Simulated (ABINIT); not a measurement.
Runs of ABINIT 10.8.3 (patched build) on GdO. Symmetry: Fm-3m, No. 225, cubic system. Conventional cell: a = 4.707 Å, b = 4.707 Å, c = 4.707 Å, α = 90.00°, β = 90.00°, γ = 90.00°. Around Gd (site symmetry m-3m) lie 6 O at 2.35 Å. O (site symmetry m-3m) has 6 Gd at 2.35 Å as nearest neighbours. The cell comes from a database or a generator and needn't be the stable form of this composition.

| level | potentials or basis | U | gap on the mesh (eV) | pressure (GPa) | moment (μB) |
| --- | --- | --- | --- | --- | --- |
| LDA+U | JTH PAW LDA v2.0 | Gd f U = 6 eV | none | 15.0 | 7.12 |
| PBEsol+U | JTH PAW PBE v2.0 | Gd f U = 7 eV | none | 20.7 | 7.13 |
| LDA+U | JTH PAW LDA v2.0 | Gd f U = 7 eV | none | 15.2 | 7.13 |
| LDA+U | JTH PAW LDA v2.0 | Gd f U = 5 eV | none | (a) | (b) |

Alike in all rows: task single point; spin collinear, ferromagnetic start; cell as given; k mesh 7 × 7 × 7; cutoff (eV) 680; smearing gaussian 0.05 eV.

Task: Estimate the missing entries.

Result: (a) 14.6; (b) 7.10.

Caveats: spin-orbit coupling is left out, which moves the levels of the heavy elements; a cell with one magnetic atom can't hold antiferromagnetic order, which such compounds often take; the PAW data sets were made with another functional, which shifts forces and pressure a little (some runs).

A k mesh can miss the band edges, and the runs leave out spin-orbit coupling on Gd.

A gap of «none» marks a metal or a gap under the smearing width.

Wall time of the runs with 2 atoms in the input: LDA+U single point (3 runs), 73 to 86 s each; PBEsol+U single point, 2.3 min. They ran on one thread of Arm Neoverse V1. Launch command: `abinit run.abi > log 2>&1`. This isn't a like-for-like benchmark. The hosts were shared with other jobs.
